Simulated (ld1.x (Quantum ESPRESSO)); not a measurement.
# Iron: generating and testing a TM potential

Aim: build the potential from the settings below, then test how well it stands in for the atom: other configurations, scattering, ghost states and the plane-wave cutoff that it needs.

Program: ld1.x (Quantum ESPRESSO) 7.5. Reference atom: PBEsol, scalar-relativistic, spherical and spin-unpolarised. All values are calculated.

### Step 1. Settings

Typed settings, in words:

| Item | Value |
| --- | --- |
| element | iron (Fe, Z = 26) |
| type | norm-conserving Troullier–Martins (Kleinman–Bylander form) |
| frozen core | [Ne] |
| valence charge | 16 |
| reference configuration | 3s2 3p6 3d6 4s2 4p0 |
| partial waves | 3s (bound): rc 1.05 bohr; 3p (bound): rc 1.05 bohr; 3d (bound): rc 1.25 bohr |
| occupied shells without a wave | 4s |
| local potential | all-electron potential smoothed inside 1.20 bohr (lloc = -2) |
| core correction | not asked for |

The outer shells as boxes (Hund's rule for the drawing; the calculation is spin-unpolarised):

```
[Ne] core
3s [↑↓]
3p [↑↓][↑↓][↑↓]
3d [↑↓][↑ ][↑ ][↑ ][↑ ]
4s [↑↓]
4p [  ][  ][  ]
```

### Step 2. Generation

Fe.in

```
 &input
   title='Fe', zed=26., rel=1, dft='PBESOL', iswitch=3,
   config='[Ar] 3d6 4s2 4p0',
   nld=3, rlderiv=1.35, eminld=-9.0, emaxld=5.0, deld=0.04
 /
 &inputp
   pseudotype=2, tm=.true., lloc=-2, rcloc=1.20,
   nlcc=.false.,
   file_pseudopw='Fe.UPF', file_wfcaegen='ae.wfc', file_wfcncgen='nc.wfc', file_beta='beta', file_chi='chi'
 /
3
3S  1  0   2.00   0.00  1.05  1.05  0.0
3P  2  1   6.00   0.00  1.05  1.05  0.0
3D  3  2   6.00   0.00  1.25  1.25  0.0
 &test
   configts(1)='3s2 3p6 3d6 4s2 4p0'
 /
```

On the command line:

```bash
$ ld1.x < Fe.in > Fe.out
```

The output, Fe.out (without the banner and most projector matrices):

```text
     Program LD1 v.7.5
     --------------------------- All-electron run ----------------------------

     Fe
     scalar relativistic calculation

     atomic number is 26.00
     dft =PBESOL   lsd =0 sic =0 latt =0  beta=0.20 tr2=1.0E-14
     Exchange-correlation= PBESOL
                           (   1   4  10   8   0   0   0)
     mesh =1191 r(mesh) = 101.18024 a.u. xmin = -7.00 dx = 0.01250
     1 Ry =  13.60569312 eV, c = 137.03599908

     n l     nl                  e(Ry)          e(Ha)          e(eV)
     1 0     1S 1( 2.00)      -513.8799      -256.9400     -6991.6928
     2 0     2S 1( 2.00)       -60.1837       -30.0918      -818.8409
     2 1     2P 1( 6.00)       -51.3016       -25.6508      -697.9943
     3 0     3S 1( 2.00)        -6.8917        -3.4458       -93.7661
     3 1     3P 1( 6.00)        -4.4043        -2.2022       -59.9241
     3 2     3D 1( 6.00)        -0.5534        -0.2767        -7.5291
     4 0     4S 1( 2.00)        -0.3903        -0.1952        -5.3104
     4 1     4P 1( 0.00)        -0.0955        -0.0477        -1.2992

     final scf error:  3.1E-15 reached in  33 iterations

     Etot =   -2542.526533 Ry,   -1271.263267 Ha,  -34592.835771 eV

     Ekin =    2572.635545 Ry,    1286.317773 Ha,   35002.489744 eV
     Encl =   -6082.404145 Ry,   -3041.202072 Ha,  -82755.324243 eV
     Eh   =    1075.906622 Ry,     537.953311 Ha,   14638.455326 eV
     Exc  =    -108.664556 Ry,     -54.332278 Ha,   -1478.456598 eV

     normalization and overlap integrals

     s(1S/1S) =  1.000000  <r> =   0.0585  <r2> =    0.0046  r(max) =   0.0385
     s(2S/2S) =  1.000000  <r> =   0.2672  <r2> =    0.0843  r(max) =   0.2213
     s(2P/2P) =  1.000000  <r> =   0.2357  <r2> =    0.0683  r(max) =   0.1790
     s(3S/3S) =  1.000000  <r> =   0.8113  <r2> =    0.7603  r(max) =   0.6990
     s(3P/3P) =  1.000000  <r> =   0.8582  <r2> =    0.8698  r(max) =   0.7167
     s(3D/3D) =  1.000000  <r> =   1.1413  <r2> =    1.7660  r(max) =   0.7078
     s(4S/4S) =  1.000000  <r> =   2.9755  <r2> =   10.3099  r(max) =   2.4095
     s(4P/4P) =  1.000000  <r> =   4.4149  <r2> =   23.5862  r(max) =   3.2933

     ------------------------ End of All-electron run ------------------------

     --------------------- Generating NC pseudopotential ---------------------

      Generating local potential from pseudized AE potential:
      Matching radius rcloc =   1.2000
      Enforcing V''(0)=0 (lloc=-2)

      Local pseudo, rcloc= 1.212 Estimated cut-off energy=    21.54 Ry

      Wfc   3S  rcut= 1.043  Using Troullier-Martins method

      Wfc   3P  rcut= 1.043  Using Troullier-Martins method

      Wfc   3D  rcut= 1.242  Using Troullier-Martins method

     ------------------- End of pseudopotential generation -------------------

     [... the all-electron block is printed once more ...]


     Computing logarithmic derivative in   1.34739
     Computing logarithmic derivative in   1.34739
     Computing the partial wave expansion
     R is outside the sphere for l=    0 j= 0.00
     R is outside the sphere for l=    1 j= 0.00
     R is outside the sphere for l=    2 j= 0.00

     ---------------------- Testing the pseudopotential ----------------------

     Fe
     scalar relativistic calculation

     atomic number is 26.00   valence charge is 16.00
     dft =PBESOL   lsd =0 sic =0 latt =0  beta=0.20 tr2=1.0E-14
     mesh =1191 r(mesh) = 101.18024 xmin = -7.00 dx = 0.01250

     n l     nl             e AE (Ry)        e PS (Ry)    De AE-PS (Ry)
     1 0     3S   1( 2.00)       -6.89168       -6.89173        0.00004
     2 1     3P   1( 6.00)       -4.40434       -4.40440        0.00006
     3 2     3D   1( 6.00)       -0.55338       -0.55339        0.00000
     2 0     4S   1( 2.00)       -0.39031       -0.44473        0.05442  !
     3 1     4P   1( 0.00)       -0.09549       -0.09423       -0.00127

     eps = 8.5E-15  iter = 78

     Etot =   -2542.526533 Ry,   -1271.263267 Ha,  -34592.835771 eV
     Etotps =  -248.014778 Ry,    -124.007389 Ha,   -3374.412955 eV

     Ekin =     127.709756 Ry,      63.854878 Ha,    1737.579749 eV
     Encl =    -500.318773 Ry,    -250.159386 Ha,   -6807.183684 eV
     Ehrt =     211.476863 Ry,     105.738431 Ha,    2877.289301 eV
     Ecxc =     -25.451571 Ry,     -12.725786 Ha,    -346.286265 eV
     Epseu=     -61.431053 Ry,     -30.715526 Ha,    -835.812054 eV

     ---------------------- End of pseudopotential test ----------------------
```

Run time: 4.3 s. Hardware: 1 thread of Intel Xeon Platinum 8375C at 2.90GHz, shared host. This counts the later configuration tests of the new file too.

All-electron and pseudo partial waves u(r) = r·R(r), from the program's wave files:

```
r (bohr)   3d AE   3d PS
   0.062  0.0221  0.0039
   0.125  0.1135  0.0310
   0.188  0.2523  0.0980
   0.250  0.4023  0.2083
   0.312  0.5434  0.3552
   0.375  0.6656  0.5236
   0.438  0.7625  0.6876
   0.500  0.8329  0.8235
   0.562  0.8806  0.9209
   0.625  0.9088  0.9768
   0.688  0.9204  0.9940
   0.750  0.9189  0.9832
   0.812  0.9079  0.9553
   0.875  0.8893  0.9189
   0.938  0.8653  0.8807
   1.000  0.8383  0.8446
   1.062  0.8089  0.8108
   1.125  0.7777  0.7780
   1.188  0.7459  0.7459
   1.250  0.7144  0.7144
   1.312  0.6833  0.6833
   1.375  0.6523  0.6523
   1.438  0.6221  0.6221
   1.500  0.5933  0.5933
   1.562  0.5656  0.5656
   1.625  0.5385  0.5385
```

### Step 3. Testing the new file in other configurations

Fe.test.in

```
 &input
   title='Fe', zed=26., rel=1, dft='PBESOL', iswitch=2,
   config='[Ar] 3d6 4s2 4p0'
 /
 &test
   file_pseudo='Fe.UPF', nconf=8,
   configts(1)='3s2 3p6 3d6 4s2 4p0',
   configts(2)='3s2 3p6 3d6 4s1 4p0',
   configts(3)='3s2 3p6 3d6 4s0 4p0',
   configts(4)='3s2 3p6 3d5 4s0 4p0',
   configts(5)='3s2 3p6 3d4 4s0 4p0',
   configts(6)='3s2 3p5 3d6 4s2 4p0',
   configts(7)='3s2 3p6 3d7 4s0 4p0',
   configts(8)='3s1 3p6 3d6 4s2 4p0'
 /
```

On the command line:

```bash
$ ld1.x < Fe.test.in > Fe.test.out
```

Fe.test.out, the pseudopotential blocks, each with the warnings that came before it:

```text
     ---------------------- Testing the pseudopotential ----------------------

     Fe
     scalar relativistic calculation

     atomic number is 26.00   valence charge is 16.00
     dft =PBESOL   lsd =0 sic =0 latt =0  beta=0.20 tr2=1.0E-14
     mesh =1191 r(mesh) = 101.18024 xmin = -7.00 dx = 0.01250

     n l     nl             e AE (Ry)        e PS (Ry)    De AE-PS (Ry)
     1 0     3S   1( 2.00)       -6.89168       -6.89173        0.00004
     2 1     3P   1( 6.00)       -4.40434       -4.40440        0.00006
     3 2     3D   1( 6.00)       -0.55338       -0.55339        0.00000
     2 0     4S   1( 2.00)       -0.39031       -0.44473        0.05442  !
     3 1     4P   1( 0.00)       -0.09549       -0.09423       -0.00127

     eps = 6.5E-15  iter =118

     Etot =   -2542.526533 Ry,   -1271.263267 Ha,  -34592.835770 eV
     Etotps =  -248.014778 Ry,    -124.007389 Ha,   -3374.412955 eV

     Ekin =     127.709756 Ry,      63.854878 Ha,    1737.579749 eV
     Encl =    -500.318773 Ry,    -250.159386 Ha,   -6807.183684 eV
     Ehrt =     211.476863 Ry,     105.738431 Ha,    2877.289301 eV
     Ecxc =     -25.451571 Ry,     -12.725786 Ha,    -346.286265 eV
     Epseu=     -61.431053 Ry,     -30.715526 Ha,    -835.812054 eV

     ---------------------- End of pseudopotential test ----------------------

     ---------------------- Testing the pseudopotential ----------------------

     Fe
     [...]
     n l     nl             e AE (Ry)        e PS (Ry)    De AE-PS (Ry)
     1 0     3S   1( 2.00)       -7.51873       -7.56069        0.04196  !
     2 1     3P   1( 6.00)       -5.03237       -5.07405        0.04168  !
     3 2     3D   1( 6.00)       -1.17477       -1.21353        0.03876  !
     2 0     4S   1( 1.00)       -0.90596       -0.99682        0.09086  !
     3 1     4P   1( 0.00)       -0.53612       -0.54745        0.01133  !

     eps = 7.9E-15  iter =171

     Etot =   -2541.883795 Ry,   -1270.941898 Ha,  -34584.090871 eV
     Etotps =  -247.299909 Ry,    -123.649955 Ha,   -3364.686673 eV
     dEtot_ae =       0.642738 Ry
     dEtot_ps =       0.714869 Ry,   Delta E=      -0.072130 Ry

     [...]
     ---------------------- End of pseudopotential test ----------------------

     Warning: convergence not achieved
     ---------------------- Testing the pseudopotential ----------------------

     Fe
     [...]
     n l     nl             e AE (Ry)        e PS (Ry)    De AE-PS (Ry)
     1 0     3S   1( 2.00)       -8.24446       -8.34292        0.09846  !
     2 1     3P   1( 6.00)       -5.75858       -5.85593        0.09735  !
     3 2     3D   1( 6.00)       -1.88776       -1.97761        0.08985  !
     2 0     4S   1( 0.00)       -1.46946       -1.60836        0.13890  !
     3 1     4P   1( 0.00)       -1.03466       -1.06656        0.03190  !

     eps = 1.0E-13  iter =201

     Etot =   -2540.699320 Ry,   -1270.349660 Ha,  -34567.975261 eV
     Etotps =  -246.001770 Ry,    -123.000885 Ha,   -3347.024596 eV
     dEtot_ae =       1.827214 Ry
     dEtot_ps =       2.013007 Ry,   Delta E=      -0.185794 Ry

     [...]
     ---------------------- End of pseudopotential test ----------------------

     ---------------------- Testing the pseudopotential ----------------------

     Fe
     [...]
     n l     nl             e AE (Ry)        e PS (Ry)    De AE-PS (Ry)
     1 0     3S   1( 2.00)       -9.61863       -9.74160        0.12297  !
     2 1     3P   1( 6.00)       -7.11442       -7.23490        0.12048  !
     3 2     3D   1( 5.00)       -3.17346       -3.28304        0.10958  !
     2 0     4S   1( 0.00)       -2.27969       -2.49103        0.21134  !
     3 1     4P   1( 0.00)       -1.75335       -1.79221        0.03886  !

     eps = 9.3E-15  iter =158

     Etot =   -2538.186606 Ry,   -1269.093303 Ha,  -34533.788044 eV
     Etotps =  -243.388551 Ry,    -121.694275 Ha,   -3311.469933 eV
     dEtot_ae =       4.339928 Ry
     dEtot_ps =       4.626227 Ry,   Delta E=      -0.286299 Ry

     [...]
     ---------------------- End of pseudopotential test ----------------------

     Warning: convergence not achieved
     ---------------------- Testing the pseudopotential ----------------------

     Fe
     [...]
     n l     nl             e AE (Ry)        e PS (Ry)    De AE-PS (Ry)
     1 0     3S   1( 2.00)      -11.18304      -11.32414        0.14110  !
     2 1     3P   1( 6.00)       -8.65631       -8.79261        0.13630  !
     3 2     3D   1( 4.00)       -4.65504       -4.77359        0.11855  !
     2 0     4S   1( 0.00)       -3.19327       -3.50869        0.31542  !
     3 1     4P   1( 0.00)       -2.58439       -2.62723        0.04284  !

     eps = 2.8E-13  iter =201

     Etot =   -2534.287505 Ry,   -1267.143752 Ha,  -34480.738072 eV
     Etotps =  -239.374133 Ry,    -119.687066 Ha,   -3256.850994 eV
     dEtot_ae =       8.239029 Ry
     dEtot_ps =       8.640645 Ry,   Delta E=      -0.401616 Ry

     [...]
     ---------------------- End of pseudopotential test ----------------------

     ---------------------- Testing the pseudopotential ----------------------

     Fe
     [...]
     n l     nl             e AE (Ry)        e PS (Ry)    De AE-PS (Ry)
     1 0     3S   1( 2.00)       -8.07725       -8.06101       -0.01624  !
     2 1     3P   1( 5.00)       -5.57404       -5.55554       -0.01850  !
     3 2     3D   1( 6.00)       -1.64488       -1.63131       -0.01357  !
     2 0     4S   1( 2.00)       -1.04346       -1.14081        0.09735  !
     3 1     4P   1( 0.00)       -0.62811       -0.62243       -0.00568  !

     eps = 8.1E-15  iter = 75

     Etot =   -2537.560710 Ry,   -1268.780355 Ha,  -34525.272295 eV
     Etotps =  -243.055096 Ry,    -121.527548 Ha,   -3306.933053 eV
     dEtot_ae =       4.965824 Ry
     dEtot_ps =       4.959681 Ry,   Delta E=       0.006143 Ry

     [...]
     ---------------------- End of pseudopotential test ----------------------

     Warning: convergence not achieved
     ---------------------- Testing the pseudopotential ----------------------

     Fe
     [...]
     n l     nl             e AE (Ry)        e PS (Ry)    De AE-PS (Ry)
     1 0     3S   1( 2.00)       -7.12003       -7.18835        0.06832  !
     2 1     3P   1( 6.00)       -4.64562       -4.71378        0.06816  !
     3 2     3D   1( 7.00)       -0.84291       -0.90574        0.06283  !
     2 0     4S   1( 0.00)       -0.78389       -0.87187        0.08799  !
     3 1     4P   1( 0.00)       -0.44991       -0.47188        0.02197  !

     eps = 4.8E-13  iter =201

     Etot =   -2542.041982 Ry,   -1271.020991 Ha,  -34586.243109 eV
     Etotps =  -247.421320 Ry,    -123.710660 Ha,   -3366.338558 eV
     dEtot_ae =       0.484552 Ry
     dEtot_ps =       0.593457 Ry,   Delta E=      -0.108906 Ry

     [...]
     ---------------------- End of pseudopotential test ----------------------

     ---------------------- Testing the pseudopotential ----------------------

     Fe
     [...]
     n l     nl             e AE (Ry)        e PS (Ry)    De AE-PS (Ry)
     1 0     3S   1( 1.00)       -8.09598       -8.08146       -0.01452  !
     2 1     3P   1( 6.00)       -5.59155       -5.57580       -0.01574  !
     3 2     3D   1( 6.00)       -1.66116       -1.64764       -0.01352  !
     2 0     4S   1( 2.00)       -1.04371       -1.14175        0.09805  !
     3 1     4P   1( 0.00)       -0.62796       -0.62198       -0.00598  !

     eps = 9.8E-15  iter = 77

     Etot =   -2535.056796 Ry,   -1267.528398 Ha,  -34491.204816 eV
     Etotps =  -240.549482 Ry,    -120.274741 Ha,   -3272.842438 eV
     dEtot_ae =       7.469737 Ry
     dEtot_ps =       7.465295 Ry,   Delta E=       0.004442 Ry

     [...]
     ---------------------- End of pseudopotential test ----------------------
```

Energies count from the reference configuration 3s2 3p6 3d6 4s2 4p0; the error is all-electron less pseudo. A star marks tests that logged a warning.

```csv
valence configuration,charge,ΔE all-electron (eV),error AE − PS (meV)
3s2 3p6 3d6 4s1 4p0,+1,8.745,-981
3s2 3p6 3d6 4s0 4p0 *,+2,24.861,-2528
3s2 3p6 3d5 4s0 4p0,+3,59.048,-3895
3s2 3p6 3d4 4s0 4p0 *,+4,112.098,-5464
3s2 3p5 3d6 4s2 4p0,+1,67.563,+84
3s2 3p6 3d7 4s0 4p0 *,+1,6.593,-1482
3s1 3p6 3d6 4s2 4p0,+1,101.631,+60
```

### Step 4. Logarithmic derivatives

Taken from the files of the generation run. The phase is arctan(r·u′/u) with u = r·R, unwrapped, with energies in Ry. A pole is an energy at which the radial function vanishes at the test radius. The pseudo phase is shifted by a multiple of π to meet the all-electron one at the reference energy. Levels narrower than the energy grid can be missing from the poles. The last column is the largest difference on the grid between −1 and +1 Ry.

| channel | radius (bohr) | reference (Ry) | poles AE | poles PS | window around the reference with phases within 0.05 rad (Ry) | largest difference near zero (rad) |
| --- | --- | --- | --- | --- | --- | --- |
| s | 1.35 | -6.89 | -5.56 | -5.59 | below -1.0 | 0.143 |
| p | 1.35 | -4.40 | -2.79 | -2.78 | the whole range | 0.006 |
| d | 1.35 | -0.55 | 1.45 | 1.52 | the whole range | 0.006 |

Phases (rad) along the scan:

```
E (Ry)    s AE    s PS    p AE    p PS
 -9.00   0.980   0.970   1.224   1.225
 -8.52   0.786   0.773   1.198   1.199
 -8.04   0.346   0.327   1.164   1.165
 -7.56  -0.499  -0.508   1.119   1.120
 -7.08  -1.099  -1.099   1.053   1.055
 -6.60  -1.356  -1.357   0.950   0.952
 -6.12  -1.484  -1.486   0.768   0.771
 -5.64  -1.561  -1.565   0.396   0.400
 -5.16  -1.613  -1.618  -0.301  -0.299
 -4.68  -1.651  -1.659  -0.937  -0.936
 -4.20  -1.682  -1.692  -1.254  -1.254
 -3.72  -1.708  -1.721  -1.416  -1.415
 -3.24  -1.731  -1.747  -1.511  -1.510
 -2.76  -1.752  -1.772  -1.575  -1.573
 -2.28  -1.773  -1.798  -1.621  -1.620
 -1.80  -1.793  -1.825  -1.658  -1.656
 -1.32  -1.813  -1.854  -1.689  -1.686
 -0.84  -1.834  -1.887  -1.716  -1.713
 -0.36  -1.857  -1.925  -1.741  -1.737
  0.12  -1.881  -1.971  -1.765  -1.760
  0.60  -1.907  -2.029  -1.788  -1.783
  1.08  -1.937  -2.107  -1.812  -1.806
  1.56  -1.972  -2.215  -1.837  -1.829
  2.04  -2.012  -2.375  -1.864  -1.854
  2.52  -2.059  -2.623  -1.893  -1.881
  3.00  -2.117  -2.997  -1.926  -1.911
  3.48  -2.188  -3.455  -1.964  -1.945
  3.96  -2.279  -3.848  -2.008  -1.984
  4.44  -2.395  -4.113  -2.061  -2.030
  4.92  -2.547  -4.284  -2.126  -2.086
```

### Step 5. Plane-wave convergence, by spherical Bessel functions

A separate test, outside the generator: the pseudo-atom's Hamiltonian at the reference potential is diagonalised in spherical Bessel functions j_l(qr) that vanish at 20 bohr, with q² up to the cutoff.

All-electron valence levels (Ry): 3s -6.8917, 4s -0.3903, 3p -4.4043, 4p -0.0955, 3d -0.5534. The lowest levels of each channel (Ry) by cutoff; the last column sums, over occupied levels, occupation times the distance from the level at 400 Ry. A positive value at high cutoff is not a bound level.

```
cutoff (Ry)     s #1     s #2     p #1     p #2     d #1    f #1  Σ f·Δε (mRy)
          8  -6.0880  -0.3161  -1.5387  -0.0117   0.0590  0.1116       22737.3
         18  -6.6571  -0.4274  -3.1995  -0.0561   0.0580  0.1116       11405.8
         35  -6.7165  -0.4445  -4.2509  -0.0890   0.0558  0.1116        4931.2
         55  -6.8552  -0.4446  -4.3964  -0.0940  -0.0158  0.1116        3350.7
         80  -6.8792  -0.4448  -4.4027  -0.0942  -0.3539  0.1116        1236.0
        120  -6.8859  -0.4448  -4.4044  -0.0942  -0.5453  0.1116          64.2
        140  -6.8900  -0.4448  -4.4046  -0.0942  -0.5528  0.1116           9.3
        200  -6.8915  -0.4448  -4.4046  -0.0942  -0.5535  0.1116           1.9
        260  -6.8919  -0.4448  -4.4047  -0.0942  -0.5536  0.1116           0.5
        350  -6.8919  -0.4448  -4.4047  -0.0942  -0.5537  0.1116           0.0
        400  -6.8919  -0.4448  -4.4047  -0.0942  -0.5537  0.1116           0.0
```

The sum stays within 10 mRy from 140 Ry and within 1 mRy from 260 Ry. The sum leaves out empty levels, which can need more. Ghost test: no level below the all-electron spectrum of its channel (s, p, d, f tested).

### Step 6. What came out

| quantity | value |
| --- | --- |
| cutoffs for 10 and 1 mRy, occupied levels | 140 Ry and 260 Ry |
| bound ghosts | none found |
| largest miss of a reference level | 740 meV (4s) |
| largest test error (AE − PS) | -5464 meV, for 3s2 3p6 3d4 4s0 4p0 (one of 3 tests with a warning) |
| largest phase difference near zero energy, channels read | 0.143 rad |

Already in the reference configuration the 4s level is off by 740 meV; it has no partial wave or projector of its own. The worst unpolarised test, 3s2 3p6 3d4 4s0 4p0, is off by 5464 meV on 112.1 eV; by total energies transferability rates as poor. That test lies far up in energy; among those under 40 eV, nearer to bonding, the largest error is 2528 meV. The potential is very hard: the looser tolerance needs 140 Ry. The Bessel-basis test finds no level below the valence levels. Near zero energy the largest phase difference among the channels read is 0.14 rad, in the s channel. All of this concerns the isolated atom, not yet a solid.
